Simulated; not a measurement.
# Nb3B: candidate structures

Which of 2 starting structures gives the lowest energy for Nb3B? Each is relaxed alike.

Method: DFT PBE, scalar-relativistic, plane waves, PAW.

## (1) The structure to begin with

It takes space group Fm-3m (No. 225, cubic). The conventional cell has a = 6.275 Å, b = 6.275 Å, c = 6.275 Å, α = 90.00°, β = 90.00°, γ = 90.00°. Nb (site symmetry m-3m) has 8 Nb at 2.72 Å as nearest neighbours. Nb (site symmetry -43m) is surrounded by 4 Nb at 2.72 Å and 4 B at 2.72 Å. B (site symmetry m-3m) is surrounded by 8 Nb at 2.72 Å.

As a file:

```xyz
4
Lattice="0.0000 3.1374 3.1374 3.1374 0.0000 3.1374 3.1374 3.1374 0.0000" Properties=species:S:1:pos:R:3 pbc="T T T"
Nb    3.1374    3.1374    3.1374
Nb    1.5687    1.5687    1.5687
Nb    4.7061    4.7061    4.7061
B     0.0000    0.0000    0.0000
```

This is candidate A: BiF3 (D0_3) type (Fm-3m, No. 225).

## (2) Probe: one point at the start (candidate A)

Contents of input.yaml:

```yaml
crystal:
  lattice:
    - [0.0, 3.1373686075, 3.1373686075]
    - [3.1373686075, 0.0, 3.1373686075]
    - [3.1373686075, 3.1373686075, 0.0]
  atoms:
    - { symbol: Nb, position: [0.5, 0.5, 0.5] }
    - { symbol: Nb, position: [0.25, 0.25, 0.25] }
    - { symbol: Nb, position: [0.75, 0.75, 0.75] }
    - { symbol: B, position: [0.0, 0.0, 0.0] }
basis:
  ecutwfc: 420
kpoints:
  mp_grid: { grid: [6, 6, 6] }
hamiltonian:
  xc: pbe
scf:
  occupations: { method: gaussian, width: 0.1 }
  lower_state_search: "off"
output:
  forces: true
  stress: true
  eigenvalues: true
```

The run is started by

```console
$ dft run input.yaml --threads 1 --pin off --max-ram 2560MiB --backend cpu --events-out ev --progress --plain --runs-dir out
```

What it wrote, shortened:

```text
Warning: RAYON_NUM_THREADS=1 ignored (pool sized by the plan → 1); use --threads N
[...]
Pseudopotentials: kind: paw
Pseudopotential: Nb, paw, valence charge 13, recommended cutoff 420 eV (normal), Nb.paw
Pseudopotential: B, paw, valence charge 3, recommended cutoff 420 eV (normal), B.paw
Functional definition: PBE
[...]
Crystal: 4 atoms, lattice volume = 61.763 Å³
Basis set: ecut = 420 eV, 1243 PW (Γ), exchange–correlation on 60×60×60 points (8 copies of the dense FFT grid, shifted against one another)
Bands: 26, of which v1, the nominal top of the filled ones, is band 21 counted from 1 (20 counted from 0)
Symmetry: 48 space group operations
Space group: Fm-3m (ITA 225), of the structure as read, at distance tolerance 4.0e-5 Å
[...]
SCF converged after 6 iterations
Free energy (F): -13811.232016 eV
[...]
E sigma→0 (E₀):  -13811.225644 eV
Entropy (-TS):   -0.012744 eV (-3.186 meV/atom)
Fermi energy:    16.955365 eV
[...]
--- Forces (eV/Å), atoms counted from 1 ---
  atom   1  Nb     0.00000000    -0.00000000     0.00000000
  atom   2  Nb     0.00000000    -0.00000000     0.00000000
  atom   3  Nb     0.00000000     0.00000000     0.00000000
  atom   4  B     -0.00000000     0.00000000     0.00000000
[...]
--- Stress (GPa, compression-positive) ---
       -1.762633       0.000000       0.000000
        0.000000      -1.762633       0.000000
       -0.000000      -0.000000      -1.762633
  P = ⅓ Tr σ = -1.7626 GPa (-17.626 kbar)
--- Band table (eV; the first three rows and the last of 16) ---
[... band rows left out ...]
[...]
```

It took 1.5 s on 1 thread of Arm Neoverse V1, shared host; peak memory 0.3 GiB.

The probe gives pressure -1.8 GPa, largest force 0.00 eV/Å, gap on this mesh 0.04 eV. The gap decides the next run's mesh: 12×12×12 points.

## (3) Relaxing cell and atoms (candidate A)

Edit input.yaml of step 2 so:

```diff
@@ -13,3 +13,3 @@
 kpoints:
-  mp_grid: { grid: [6, 6, 6] }
+  mp_grid: { grid: [12, 12, 12] }
 hamiltonian:
@@ -18,3 +18,2 @@
   occupations: { method: gaussian, width: 0.1 }
-  lower_state_search: "off"
 output:
@@ -23 +22,6 @@
   eigenvalues: true
+relax:
+  adjacent_minimum: "off"
+  f_tol: 0.01
+  max_steps: 80
+  cell: { stress_tol: 0.05 }
```

The run is started by

```console
$ dft run input.yaml --threads 1 --pin off --max-ram 2560MiB --backend cpu --events-out ev --progress --plain --runs-dir out
```

What it wrote:

```text
Warning: RAYON_NUM_THREADS=1 ignored (pool sized by the plan → 1); use --threads N
Engine: dft, aarch64-unknown-linux-gnu
[... 4 set-up lines as earlier in the session ...]
  parameter kappa = 0.804
  parameter beta = 0.06672455060314922
  exchange = pbe_x(kappa = kappa, mu = beta*pi^2/3)
  correlation = pbe_c(beta = beta)
Crystal: 4 atoms, lattice volume = 61.763 Å³
Basis set: ecut = 420 eV, 1243 PW (Γ), exchange–correlation on 60×60×60 points (8 copies of the dense FFT grid, shifted against one another)
Bands: 26, of which v1, the nominal top of the filled ones, is band 21 counted from 1 (20 counted from 0)
[... 2 set-up lines as earlier in the session ...]
k-points: 72 of 1728
Non-local potential: Nb, projectors of the file, l = 0: 3, l = 1: 2, l = 2: 2, l = 3: 1
Non-local potential: B, projectors of the file, l = 0: 2, l = 1: 2, l = 2: 1
PAW form: soft (Blöchl's): semilocal exchange-correlation on the pseudo side does not see the compensation charge
PAW one-centre angular grid: Nb, 590 points (default); XC on 64 Gauss nodes
PAW one-centre angular grid: B, 110 points (default); XC on 64 Gauss nodes
Initial density: superposition of atomic densities (neutral atoms: chi_scale 0, normalization atom), corrected by the library's trained network
Initial wavefunctions: pseudopotential atomic-orbital guess
Functional: x = pbe(κ = 0.804, μ = 0.2195149727645171), c = pbe(β = 0.06672455060314922)
SCF iter   1: F=—  HF=-13811.238050 eV  |F-HF|=—  |Δ(HF+E_count)|=         —  Δρ=7.57e-3  dr2=4.14e-2  ethr=1.77e-3  ⟨swp⟩=4.7  Hψ=7556  notcnv=0
preconditioner: auto → Kerker (q_TF=auto, 2.558 Å⁻¹)  [metal: Δε(μ)=0.012 eV  Ē_g=4.392 eV  σ=0.100 eV  W_gap=0.07  n_scr=14 (ndim 8)  ℏωp=20.0 eV  f_vac=0.000  D(μ)=1.96/eV (n_scr^D=14)]
SCF iter   2: F=—  HF=-13811.232659 eV  |F-HF|=—  |Δ(HF+E_count)|=   5.39e-3  Δρ=3.71e-3  dr2=7.20e-3  ethr=9.85e-5  ⟨swp⟩=1.1  Hψ=2454  notcnv=0  defer=1
SCF iter   3: F=—  HF=-13811.232060 eV  |F-HF|=—  |Δ(HF+E_count)|=   5.99e-4  Δρ=7.31e-4  dr2=1.52e-4  ethr=1.71e-5  ⟨swp⟩=2.0  Hψ=2456  notcnv=0  defer=1
SCF iter   4: F=—  HF=-13811.232099 eV  |F-HF|=—  |Δ(HF+E_count)|=   3.95e-5  Δρ=8.96e-5  dr2=2.90e-6  ethr=3.61e-7  ⟨swp⟩=2.2  Hψ=2498  notcnv=0  defer=1
SCF iter   5: F=—  HF=-13811.232105 eV  |F-HF|=—  |Δ(HF+E_count)|=   5.65e-6  Δρ=1.20e-5  dr2=5.19e-8  ethr=6.91e-9  ⟨swp⟩=2.1  Hψ=2300  notcnv=0  defer=1
SCF iter   6: F=-13811.232105 eV  HF=-13811.232105 eV  |F-HF|=2.58e-10  |Δ(HF+E_count)|=   9.75e-9  Δρ=2.36e-6  dr2=2.39e-9  ethr=1.24e-10  ⟨swp⟩=3.6  Hψ=6306  notcnv=0
SCF 1 converged in 6 iterations: F = -13811.232105 eV  dr2 = 2.39e-9
relax step   1: F+E_penalty+E_count = -13811.23210514 eV  Δ(F+E_penalty+E_count) = +0.000e0 eV  max|allowed force component| = 3.469e-17 eV/Å  Δτ_max = 0.0000 Å  P = -1.691 GPa  Ω = 61.763 Å³  (6 SCF iters, dr2 threshold 1.00e-7 eV, accepted)
Crystal: 4 atoms, lattice volume = 60.109 Å³
Basis set: ecut = 420 eV, 1211 PW (Γ), exchange–correlation on 60×60×60 points (8 copies of the dense FFT grid, shifted against one another)
Initial density: handed on by an earlier stage of this run
Initial wavefunctions: those handed on with the density
iter 1 solved again at ethr=8.47e-6 eV; its pass at ethr=3.10e-3 eV (dr2=3.56e-3 eV) is discarded
SCF iter   1: F=—  HF=-13811.225494 eV  |F-HF|=—  |Δ(HF+E_count)|=         —  Δρ=1.94e-3  dr2=3.50e-3  ethr=8.47e-6  ⟨swp⟩=1.2  Hψ=10025  notcnv=0
preconditioner: auto → Kerker (q_TF=auto, 2.570 Å⁻¹)  [metal: Δε(μ)=0.017 eV  Ē_g=4.499 eV  σ=0.100 eV  W_gap=0.10  n_scr=14 (ndim 8)  ℏωp=20.3 eV  f_vac=0.000  D(μ)=1.94/eV (n_scr^D=14)]
SCF iter   2: F=—  HF=-13811.224962 eV  |F-HF|=—  |Δ(HF+E_count)|=   5.31e-4  Δρ=9.83e-4  dr2=7.75e-4  ethr=8.34e-6  ⟨swp⟩=2.0  Hψ=2283  notcnv=0
SCF iter   3: F=—  HF=-13811.224845 eV  |F-HF|=—  |Δ(HF+E_count)|=   1.17e-4  Δρ=1.45e-4  dr2=7.33e-6  ethr=1.84e-6  ⟨swp⟩=2.0  Hψ=2443  notcnv=0
SCF iter   4: F=—  HF=-13811.224848 eV  |F-HF|=—  |Δ(HF+E_count)|=   2.66e-6  Δρ=2.56e-5  dr2=2.88e-7  ethr=1.75e-8  ⟨swp⟩=2.2  Hψ=3370  notcnv=0
iter 5 did not close the SCF: its close was put off for the readings that it lacked (scf_convergence_deferred on its scf_iter line)
SCF iter   5: F=-13811.224848 eV  HF=-13811.224848 eV  |F-HF|=1.03e-9  |Δ(HF+E_count)|=   3.74e-8  Δρ=3.82e-6  dr2=6.05e-9  ethr=6.87e-10  ⟨swp⟩=2.1  Hψ=2582  notcnv=0
SCF iter   6: F=-13811.224848 eV  HF=-13811.224848 eV  |F-HF|=6.18e-11  |Δ(HF+E_count)|=  3.11e-10  Δρ=8.46e-7  dr2=3.11e-10  ethr=1.44e-11  ⟨swp⟩=1.1  Hψ=5027  notcnv=0
SCF 2 converged in 6 iterations: F = -13811.224848 eV  dr2 = 3.11e-10
relax step   2: F+E_penalty+E_count = -13811.22484799 eV  Δ(F+E_penalty+E_count) = +7.257e-3 eV  max|allowed force component| = 2.660e-16 eV/Å  Δτ_max = 0.0000 Å  P = +3.335 GPa  Ω = 60.109 Å³  energy of the carried Pulay correction = +6.427e-4 eV  (6 SCF iters, dr2 threshold 4.00e-7 eV, rejected (line search))
Crystal: 4 atoms, lattice volume = 61.196 Å³
iter 1 solved again at ethr=3.77e-6 eV; its pass at ethr=3.10e-3 eV (dr2=1.58e-3 eV) is discarded
SCF iter   1: F=—  HF=-13811.235708 eV  |F-HF|=—  |Δ(HF+E_count)|=         —  Δρ=1.29e-3  dr2=1.61e-3  ethr=3.77e-6  ⟨swp⟩=1.1  Hψ=10092  notcnv=0
preconditioner: auto → Kerker (q_TF=auto, 2.562 Å⁻¹)  [metal: Δε(μ)=0.023 eV  Ē_g=4.418 eV  σ=0.100 eV  W_gap=0.13  n_scr=14 (ndim 8)  ℏωp=20.1 eV  f_vac=0.000  D(μ)=1.95/eV (n_scr^D=14)]
SCF iter   2: F=—  HF=-13811.235464 eV  |F-HF|=—  |Δ(HF+E_count)|=   2.44e-4  Δρ=6.54e-4  dr2=3.54e-4  ethr=3.77e-6  ⟨swp⟩=2.0  Hψ=2289  notcnv=0
SCF iter   3: F=—  HF=-13811.235411 eV  |F-HF|=—  |Δ(HF+E_count)|=   5.33e-5  Δρ=9.69e-5  dr2=3.28e-6  ethr=8.44e-7  ⟨swp⟩=2.0  Hψ=2441  notcnv=0
SCF iter   4: F=—  HF=-13811.235415 eV  |F-HF|=—  |Δ(HF+E_count)|=   3.56e-6  Δρ=1.81e-5  dr2=1.44e-7  ethr=7.82e-9  ⟨swp⟩=2.5  Hψ=3316  notcnv=0
SCF iter   5: F=—  HF=-13811.235415 eV  |F-HF|=—  |Δ(HF+E_count)|=   2.33e-8  Δρ=2.72e-6  dr2=3.08e-9  ethr=3.43e-10  ⟨swp⟩=2.0  Hψ=2504  notcnv=0
SCF iter   6: F=—  HF=-13811.235415 eV  |F-HF|=—  |Δ(HF+E_count)|=  1.87e-10  Δρ=6.01e-7  dr2=1.59e-10  ethr=7.33e-12  ⟨swp⟩=2.1  Hψ=2321  notcnv=0
SCF iter   7: F=-13811.235415 eV  HF=-13811.235415 eV  |F-HF|=3.64e-12  |Δ(HF+E_count)|=  2.55e-11  Δρ=8.72e-8  dr2=3.45e-12  ethr=1.00e-12  ⟨swp⟩=4.0  Hψ=5862  notcnv=0
SCF 3 converged in 7 iterations: F = -13811.235415 eV  dr2 = 3.45e-12
relax step   3: F+E_penalty+E_count = -13811.23541462 eV  Δ(F+E_penalty+E_count) = -3.309e-3 eV  max|allowed force component| = 1.989e-16 eV/Å  Δτ_max = 0.0000 Å  P = -0.045 GPa  Ω = 61.196 Å³  energy of the carried Pulay correction = +2.182e-4 eV  (7 SCF iters, accepted)
Initial wavefunctions: pseudopotential atomic-orbital guess (no wavefunctions were taken with the density)
iter 1 solved again at ethr=1.84e-8 eV; its pass at ethr=3.10e-3 eV (dr2=7.72e-6 eV) is discarded
SCF iter   1: F=—  HF=-13811.235211 eV  |F-HF|=—  |Δ(HF+E_count)|=         —  Δρ=1.59e-5  dr2=2.10e-8  ethr=1.84e-8  ⟨swp⟩=3.0  Hψ=12413  notcnv=0
preconditioner: auto → Kerker (q_TF=auto, 2.562 Å⁻¹)  [metal: Δε(μ)=0.021 eV  Ē_g=4.420 eV  σ=0.100 eV  W_gap=0.12  n_scr=14 (ndim 8)  ℏωp=20.1 eV  f_vac=0.000  D(μ)=1.96/eV (n_scr^D=14)]
SCF iter   2: F=—  HF=-13811.235216 eV  |F-HF|=—  |Δ(HF+E_count)|=   4.52e-6  Δρ=8.40e-6  dr2=5.38e-9  ethr=5.01e-11  ⟨swp⟩=2.0  Hψ=2951  notcnv=0
SCF iter   3: F=—  HF=-13811.235216 eV  |F-HF|=—  |Δ(HF+E_count)|=   1.36e-8  Δρ=6.31e-7  dr2=1.03e-10  ethr=1.28e-11  ⟨swp⟩=2.0  Hψ=3349  notcnv=0
iter 4 did not close the SCF: its close was put off for the readings that it lacked (scf_convergence_deferred on its scf_iter line)
SCF iter   4: F=-13811.235216 eV  HF=-13811.235216 eV  |F-HF|=3.64e-12  |Δ(HF+E_count)|=  5.82e-11  Δρ=7.32e-8  dr2=2.48e-12  ethr=1.00e-12  ⟨swp⟩=1.1  Hψ=1913  notcnv=0
iter 5 did not close the SCF: its close was put off for the readings that it lacked (scf_convergence_deferred on its scf_iter line)
SCF iter   5: F=-13811.235216 eV  HF=-13811.235216 eV  |F-HF|=3.64e-12  |Δ(HF+E_count)|=  1.09e-11  Δρ=2.52e-8  dr2=3.13e-13  ethr=1.00e-12  ⟨swp⟩=1.0  Hψ=1872  notcnv=0
iter 6 did not close the SCF: its close was put off for the readings that it lacked (scf_convergence_deferred on its scf_iter line)
SCF iter   6: F=-13811.235216 eV  HF=-13811.235216 eV  |F-HF|=1.82e-12  |Δ(HF+E_count)|=  1.82e-12  Δρ=4.23e-9  dr2=6.70e-15  ethr=1.00e-12  ⟨swp⟩=1.0  Hψ=1872  notcnv=0
iter 7 did not close the SCF: its close was put off for the readings that it lacked (scf_convergence_deferred on its scf_iter line)
SCF iter   7: F=-13811.235216 eV  HF=-13811.235216 eV  |F-HF|=3.64e-12  |Δ(HF+E_count)|=  1.82e-12  Δρ=6.71e-10  dr2=1.73e-16  ethr=1.00e-12  ⟨swp⟩=1.0  Hψ=1872  notcnv=0
SCF iter   8: F=-13811.235216 eV  HF=-13811.235216 eV  |F-HF|=1.82e-12  |Δ(HF+E_count)|=  1.82e-12  Δρ=1.44e-10  dr2=1.03e-17  ethr=1.00e-12  ⟨swp⟩=1.0  Hψ=4032  notcnv=0
SCF 4 converged in 8 iterations: F = -13811.235216 eV  dr2 = 1.03e-17
relax step   4: F+E_penalty+E_count = -13811.23521595 eV  Δ(F+E_penalty+E_count) = +1.987e-4 eV  max|allowed force component| = 2.382e-16 eV/Å  Δτ_max = 0.0000 Å  P = -0.047 GPa  Ω = 61.196 Å³  stress off target by 4.65e-2 GPa  SCF on the basis re-selected at this cell (its energy is not comparable with the rows above)  (8 SCF iters)
basis re-selected at this cell: Δ(F+E_penalty+E_count) = +1.987e-4 eV, ΔP = -0.002 GPa vs the last step (what re-selecting the basis moved, of the pressure what is left beyond the Pulay correction that the steps carried, after the strain that the cell walked since its last selection, with what the two solves' SCF thresholds leave and, on support functions, any second-order correction that the steps lacked; it is no measure of the basis error at this ecutwfc). This SCF's stress stands 4.65e-2 GPa from its target on what of the cell is left free (relax.cell.stress_tol is 5.00e-2 GPa) and its largest allowed force component is 2.38e-16 eV/Å (relax.f_tol is 1.00e-2 eV/Å): within both
SCF converged after 8 iterations
Free energy (F): -13811.235216 eV
Harris-Foulkes:  -13811.235216 eV  (|F-HF|=1.82e-12)
Internal energy: -13811.225412 eV  (E = F + TS)
E sigma→0 (E₀):  -13811.230314 eV
Entropy (-TS):   -0.009804 eV (-2.451 meV/atom)
Fermi energy:    17.155978 eV
--- Per-component energies (eV) ---
  E_band       = -205.141351
  E_kinetic    = 1232.072899
  E_local      = -2284.407483  (includes V_loc(G=0)·N_el)
  E_nonlocal   = 372.789785
  E_hartree    = 738.760625
  E_xc         = -558.366971
  E_vxc        = -676.673741  (∫ρ·V_xc dr)
  E_paw        = -9299.452122  (= ΣΔE_a)
  E_vpaw       = -326.444085  (= ΣTr[D̂ρ^β])
  E_aug_tail   = 0.000024  (compensation charges beyond the density's cutoff)
  E_ewald      = -4012.622169
  E_smearing   = -0.009804  (= −TS)
  E_closure    = -0.000000  (closes the sum)
  Σ components = -13811.235216   (vs F -13811.235216, Δ=0.00e0)
--- Forces (eV/Å), atoms counted from 1 ---
  atom   1  Nb     0.00000000    -0.00000000    -0.00000000
  atom   2  Nb    -0.00000000    -0.00000000    -0.00000000
  atom   3  Nb     0.00000000     0.00000000     0.00000000
  atom   4  B     -0.00000000     0.00000000     0.00000000
  max |Σ_I F_I| component: 4.63e-17 eV/Å
--- Stress (GPa, compression-positive) ---
       -0.046547       0.000000       0.000000
        0.000000      -0.046547       0.000000
        0.000000       0.000000      -0.046547
  P = ⅓ Tr σ = -0.0465 GPa (-0.465 kbar)
--- Band table (eV; the first three rows and the last of 72) ---
  k-point 0: bands = ["-37.6121", "-37.4063", "-36.7302", "-13.7845", "-13.7845", "-13.7845", "-13.7727", "-13.7727", "-13.7727", "-12.6993", "-12.6993", "-12.6993", "8.7269", "13.5638", "13.5638", "13.9314", "13.9314", "13.9314", "16.5281", "16.5281", "16.5281", "18.8788", "20.4095", "20.4095", "20.4095", "21.1191"]
  k-point 1: bands = ["-37.6063", "-37.4082", "-36.7344", "-13.8779", "-13.8357", "-13.8357", "-13.7258", "-13.7258", "-13.6663", "-12.7130", "-12.6945", "-12.6945", "8.8159", "13.4652", "13.4652", "13.8133", "14.1453", "14.1453", "16.4953", "16.4953", "16.5337", "19.1086", "19.8130", "20.1026", "20.1026", "21.0685"]
  k-point 2: bands = ["-37.5899", "-37.4139", "-36.7463", "-13.9468", "-13.8913", "-13.8913", "-13.6820", "-13.6820", "-13.5674", "-12.7450", "-12.6814", "-12.6814", "9.0659", "13.3830", "13.3830", "13.5781", "14.5508", "14.5508", "16.3882", "16.4170", "16.4170", "19.0106", "19.5135", "19.5135", "19.7317", "20.9597"]
  k-point 71: bands = ["-37.4641", "-37.4641", "-36.8292", "-14.2887", "-13.9329", "-13.9329", "-13.8280", "-13.3744", "-13.3672", "-12.7193", "-12.7193", "-12.5810", "10.2053", "13.3026", "13.3026", "14.5062", "15.3087", "15.8218", "15.8967", "15.8967", "17.0564", "17.0564", "17.9692", "18.7860", "19.6612", "19.7220"]
--- Relaxed structure (3 steps of the walk, 2 accepted, 1 SCFs on fresh bases) ---
  F+E_penalty+E_count = -13811.23521595 eV   max|allowed force component| = 2.382e-16 eV/Å   (the final SCF, on the basis selected at the relaxed cell)
  cell:  # Å, volume = 61.1963 Å³
    - [-1.019074406579118e-34, 3.127748602173365, 3.127748602173365]
    - [3.127748602173365, -6.369215041119489e-35, 3.127748602173365]
    - [3.127748602173365, 3.127748602173365, -6.369215041119489e-35]
  atoms:
    - { symbol: Nb, position: [0.5, 0.5, 0.5] }
    - { symbol: Nb, position: [0.25, 0.25, 0.25] }
    - { symbol: Nb, position: [0.75, 0.75, 0.75] }
    - { symbol: B, position: [3.042362987205027e-35, -2.4189033799748345e-35, -1.945313870636515e-35] }
```

It took 27 s on 1 thread of Arm Neoverse V1, shared host; peak memory 0.38 GiB.

The steps of the relaxation:

```
step  E - E(step 1) (eV/cell)  largest force component (eV/Å)  pressure (GPa)  volume (Å³)
   1                   0.0000                          0.0000           -1.69        61.76
   2                   0.0073                          0.0000            3.33        60.11
   3                  -0.0033                          0.0000           -0.04        61.20
   4                  -0.0031                          0.0000           -0.05        61.20
```

Step 1 is the start. Step 4 repeats the geometry before it on a plane-wave basis chosen anew for that cell, so its energy need not be comparable with the rows above. Step 2 was tried and not accepted.

Lengths and angles in the start's conventional setting:

|  | before | after | change |
| --- | --- | --- | --- |
| a (Å) | 6.275 | 6.255 | -0.3 % |
| b (Å) | 6.275 | 6.255 | -0.3 % |
| c (Å) | 6.275 | 6.255 | -0.3 % |
| volume (Å³/atom) | 15.44 | 15.30 | -0.9 % |
| shortest distance (Å) | 2.717 | 2.709 | -0.3 % |
| space group (0.01 Å) | Fm-3m | Fm-3m | same |

Forces and stress were held to the start's 48 operations: a distortion of lower symmetry was not tested.

## (4) Variant: xc pbesol, n_extra_bands 32, ecutwfc left out

Contents of input.yaml:

```yaml
crystal:
  lattice:
    - [0.0, 3.1277486022, 3.1277486022]
    - [3.1277486022, 0.0, 3.1277486022]
    - [3.1277486022, 3.1277486022, 0.0]
  atoms:
    - { symbol: Nb, position: [0.5, 0.5, 0.5] }
    - { symbol: Nb, position: [0.25, 0.25, 0.25] }
    - { symbol: Nb, position: [0.75, 0.75, 0.75] }
    - { symbol: B, position: [0.0, 0.0, 0.0] }
kpoints:
  mp_grid: { grid: [12, 12, 12] }
hamiltonian:
  xc: pbesol
scf:
  occupations: { method: gaussian, width: 0.1 }
  n_extra_bands: 32
output:
  forces: true
  eigenvalues: true
  stress: true
```

The run is started by

```console
$ dft run input.yaml --threads 1 --pin off --max-ram 2560MiB --backend cpu --events-out ev --progress --plain --runs-dir out
```

What it wrote, shortened:

```text
Warning: RAYON_NUM_THREADS=1 ignored (pool sized by the plan → 1); use --threads N
scf.n_extra_bands = 32 over 21 filled bands (N_el = 42.0): the run solves 53 bands
[...]
[... 3 set-up lines as earlier in the session ...]
Functional definition: PBEsol
[...]
Crystal: 4 atoms, lattice volume = 61.196 Å³
[...]
--- Forces (eV/Å), atoms counted from 1 ---
  atom   1  Nb     0.00000000    -0.00000000     0.00000000
  atom   2  Nb     0.00000000     0.00000000     0.00000000
  atom   3  Nb    -0.00000000     0.00000000     0.00000000
  atom   4  B     -0.00000000     0.00000000    -0.00000000
[...]
--- Stress (GPa, compression-positive) ---
       -5.806325       0.000000      -0.000000
       -0.000000      -5.806325      -0.000000
        0.000000       0.000000      -5.806325
  P = ⅓ Tr σ = -5.8063 GPa (-58.063 kbar)
--- Band table (eV; the first three rows and the last of 72) ---
[...]
```

Wall time 9.4 s (1 thread of Arm Neoverse V1, shared host); peak memory 0.43 GiB.

```csv
run,ending,energy change,pressure (GPa),gap (eV),force (eV/Å),cycles,time
step 3,converged,-,0.0,0.00,0.00,-,27 s
variant,converged,not comparable,-5.8,0.00,0.00,6,9.4 s
```

A change of functional puts the total energy on another scale; the pressure goes from 0.0 to -5.8 GPa. At this fixed cell a lower pressure means that this functional prefers a smaller volume than the reference.

## (5) Candidate B: Cu3Pd type (P4/mmm, No. 123)

It takes space group P4/mmm (No. 123, tetragonal). The conventional cell has a = 3.738 Å, b = 3.738 Å, c = 3.699 Å, α = 90.00°, β = 90.00°, γ = 90.00°. Nb (site symmetry mmm) is surrounded by 8 Nb at 2.63 to 2.64 Å and 4 B at 2.63 Å. Around Nb (site symmetry 4/mmm) lie 8 Nb at 2.63 Å and 4 B at 2.64 Å. Around B (site symmetry 4/mmm) lie 12 Nb at 2.63 to 2.64 Å.

```xyz
4
Lattice="3.7378 0.0000 0.0000 0.0000 3.7378 0.0000 0.0000 0.0000 3.6994" Properties=species:S:1:pos:R:3 pbc="T T T"
Nb    0.0000    1.8689    1.8497
Nb    1.8689    0.0000    1.8497
Nb    1.8689    1.8689    0.0000
B     0.0000    0.0000    0.0000
```

(Continued in part 2 of 3.)
